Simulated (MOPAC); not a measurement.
# PM3 run of C2H6BNOS (SMILES [H]/N=C(/BO)SC)

Aim: the vertical ionisation energy of C2H6BNOS at PM3, from 2 runs. 

The calculation is run with MOPAC 23.2.5.

7 further runs of the same task are left out: 7 set aside as unsound or not needed.

### Step 1. The molecule

C2H6BNOS has 12 atoms, charge 0, and is taken as a singlet. SMILES: `[H]/N=C(/BO)SC`. The shape was relaxed beforehand at PM3. This is one conformer, not always the lowest.

Bond lengths: C1–S2 1.807 Å, S2–C3 1.771 Å, C3–N4 1.285 Å, C3–B5 1.555 Å, B5–O6 1.341 Å, C1–H7 1.096 Å, C1–H8 1.097 Å, C1–H9 1.097 Å, N4–H10 0.988 Å, B5–H11 1.144 Å, O6–H12 0.947 Å. Some angles: C1–S2–C3 103.1°, S2–C3–N4 125.6°, S2–C3–B5 119.1°, N4–C3–B5 115.2°, C3–B5–O6 123.0°, S2–C1–H7 112.4°, S2–C1–H8 107.5°, S2–C1–H9 113.1°, C3–N4–H10 119.0°, C3–B5–H11 123.3°.

### Step 2. Vibrational wavenumbers at PM3

Contents of run.mop:

```
PM3 FORCE THERMO SINGLET THREADS=1 AUX(PRECISION=6)
frequencies of C2H6BNOS
CSC(=N)BO
C      0.272007 +1    -1.824332 +1    -0.536993 +1
S     -0.225279 +1    -1.196544 +1     1.082567 +1
C     -0.128782 +1     0.560226 +1     0.880261 +1
N     -0.390143 +1     1.433975 +1     1.785816 +1
B      0.356560 +1     1.139333 +1    -0.479376 +1
O     -0.365379 +1     2.006760 +1    -1.203399 +1
H      1.359833 +1    -1.819291 +1    -0.670443 +1
H     -0.073414 +1    -2.862576 +1    -0.608808 +1
H     -0.166977 +1    -1.260933 +1    -1.370062 +1
H     -0.636148 +1     1.126671 +1     2.692442 +1
H      1.381893 +1     0.906537 +1    -0.930943 +1
H     -1.212564 +1     2.269564 +1    -0.871193 +1
```

Started as:

```bash
$ mopac run.mop
```

run.out:

```text
MOPAC v23.2.5
PM3 CALCULATION RESULTS
[...]
           Empirical Formula: C2 H6 N O S B  =    12 atoms
      MOLECULAR POINT GROUP   :   C1
[...]
 DIPOLE           X         Y         Z       TOTAL
 POINT-CHG.    -0.811     0.106     0.604     1.016
 HYBRID        -0.235    -0.237     0.558     0.650
 SUM           -1.046    -0.131     1.162     1.569
          GRADIENT NORM =   0.02337
[...]
          ZERO POINT ENERGY      54.926 KCAL/MOL
[...]
 FREQUENCY            46.67         C  1 -- S  2         +19.9% (753.3%)      0.0%
[...]
 FREQUENCY            62.13         C  1 -- S  2         +22.5% (898.1%)      0.0%
[...]
 FREQUENCY          3105.33         C  1 -- H  8         +58.9% ( 79.1%)     98.3%
[...]
 FREQUENCY          3190.32         C  1 -- H  7         +39.1% ( 60.1%)     98.0%
[...]
 FREQUENCY          3449.18         N  4 -- H 10         +99.2% (100.0%)    100.0%
[...]
 FREQUENCY          3880.66         O  6 -- H 12         +99.6% (100.0%)     99.9%
[...]
   TEMP. (K)   PARTITION FUNCTION   H.O.F.    ENTHALPY  HEAT CAPACITY ENTROPY
                                   KCAL/MOL   CAL/MOLE    CAL/K/MOL  CAL/K/MOL
 298.00  VIB.     0.2638D+03                  3240.4715    20.2582    21.9528
         ROT.     0.2375D+06                   888.2803     2.9808    27.5782
         INT.     0.6264D+08                  4128.7518    23.2390    49.5310
         TRA.     0.1010D+28                  1480.4672     4.9680    39.8023
         TOT.                      -59.621    5609.2190    28.2071    89.3333
 200.00  VIB.     0.4142D+02                  1555.5692    14.1511    15.1777
         ROT.     0.1306D+06                   596.1613     2.9808    26.3895
[...]
           FORCE CONSTANT IN CARTESIAN COORDINATES (Millidynes/A)
    ATOM   CHEMICAL       X               Y               Z
   NUMBER   SYMBOL  FORCE CONSTANT  FORCE CONSTANT  FORCE CONSTANT
      1       C        5.495268        7.978348        7.615033
      2       S        4.243123        3.641818        0.383148
      3       C       13.215818        6.184474        1.827758
      4       N       14.904623        5.950802        0.974076
      5       B        4.623259        6.206744        6.817502
      6       O        4.645905        4.823184        8.568104
      7       H        1.313369        0.770663        4.698104
      8       H        1.055666        4.602321        1.081200
      9       H        1.363808        2.862933        2.511637
     10       H        4.398896        2.817592        0.365171
[...]
 * JOB ENDED NORMALLY *
[...]
```

Run time: 0.26 s. Hardware: 1 thread of Arm Neoverse N1, shared host.

### Step 3. The doublet cation: the energy at PM3

Contents of mol.mop:

```
PM3 DOUBLET 1SCF DISP CHARGE=1 AUX(PRECISION=6) THREADS=1


C      0.272007 +1    -1.824332 +1    -0.536993 +1
S     -0.225279 +1    -1.196544 +1     1.082567 +1
C     -0.128782 +1     0.560226 +1     0.880261 +1
N     -0.390143 +1     1.433975 +1     1.785816 +1
B      0.356560 +1     1.139333 +1    -0.479376 +1
O     -0.365379 +1     2.006760 +1    -1.203399 +1
H      1.359833 +1    -1.819291 +1    -0.670443 +1
H     -0.073414 +1    -2.862576 +1    -0.608808 +1
H     -0.166977 +1    -1.260933 +1    -1.370062 +1
H     -0.636148 +1     1.126671 +1     2.692442 +1
H      1.381893 +1     0.906537 +1    -0.930943 +1
H     -1.212564 +1     2.269564 +1    -0.871193 +1
```

Started as:

```bash
$ mopac mol.mop
```

mol.out (excerpt; [...] marks lines left out):

```text
MOPAC v23.2.5
PM3 CALCULATION RESULTS
[...]
           Empirical Formula: C2 H6 N O S B  =    12 atoms
      MOLECULAR POINT GROUP   :   C1
[...]
     SCF FIELD WAS ACHIEVED
[...]
                              SUM =        141.34694 KCAL/MOL = FINAL HEAT OF FORMATION
          TOTAL ENERGY            =      -1059.82670 EV
          ELECTRONIC ENERGY       =      -3737.14796 EV
          CORE-CORE REPULSION     =       2677.32126 EV
          COSMO AREA              =        136.33 SQUARE ANGSTROMS
          COSMO VOLUME            =        127.14 CUBIC ANGSTROMS
          IONIZATION POTENTIAL    =         14.911380 EV
          ALPHA SOMO LUMO (EV)    =        -15.094 -6.159
          BETA  SOMO LUMO (EV)    =        -14.911 -8.258
          NO. OF ALPHA ELECTRONS  =         17
          NO. OF BETA  ELECTRONS  =         16
          MOLECULAR WEIGHT        =        102.9455         POINT GROUP:  C1
[...]
                             CARTESIAN COORDINATES
   1    C        0.272007000    -1.824332000    -0.536993000
[...]
              NET ATOMIC CHARGES AND DIPOLE CONTRIBUTIONS
  ATOM NO.   TYPE          CHARGE      No. of ELECS.   s-Pop       p-Pop
    1          C          -0.232697        4.2327     1.15816     3.07454
    2          S           0.675604        5.3244     1.87203     3.45237
    3          C          -0.335224        4.3352     1.26911     3.06612
    4          N           0.218471        4.7815     1.53010     3.25143
    5          B          -0.124112        3.1241     1.04584     2.07827
    6          O          -0.047190        6.0472     1.68739     4.35980
    7          H           0.141634        0.8584     0.85837
    8          H           0.131634        0.8684     0.86837
    9          H           0.125672        0.8743     0.87433
   10          H           0.090847        0.9092     0.90915
   11          H           0.139548        0.8605     0.86045
   12          H           0.215814        0.7842     0.78419
 DIPOLE           X         Y         Z       TOTAL
 POINT-CHG.    -0.623    -3.166     1.352     3.499
 HYBRID        -0.549    -0.227    -0.029     0.595
 SUM           -1.173    -3.393     1.324     3.826
[...]
                    (S**2)  =    0.835309
[...]
 * JOB ENDED NORMALLY *
[...]
```

Run time: 0.04 s. Hardware: 1 thread of Arm Neoverse N1, shared host.

### Step 4. Outcome

Level: PM3.

| quantity | value |
| --- | --- |
| run 2, PM3: heat of formation | -59.6 kcal/mol |
| run 2, PM3: lowest harmonic wavenumber | 47 cm⁻¹ |
| run 2, PM3: highest harmonic wavenumber | 3881 cm⁻¹ |
| run 2, PM3: zero-point energy | 229.8 kJ/mol |
| doublet cation: total energy | -38.94791 Eh |
| doublet cation: HOMO energy (over α and β) | -14.91 eV |
| doublet cation: LUMO energy (over α and β) | -8.26 eV |
| doublet cation: heat of formation | 141.3 kcal/mol |
| doublet cation: ⟨S²⟩ | 0.835 |
| vertical ionisation energy (to the doublet cation) | 8.715 eV |

What this shows: The vertical ionisation energy comes to 8.71 eV (841 kJ/mol). All 30 modes (run 2, PM3) are real, so the shape is a minimum at this level.
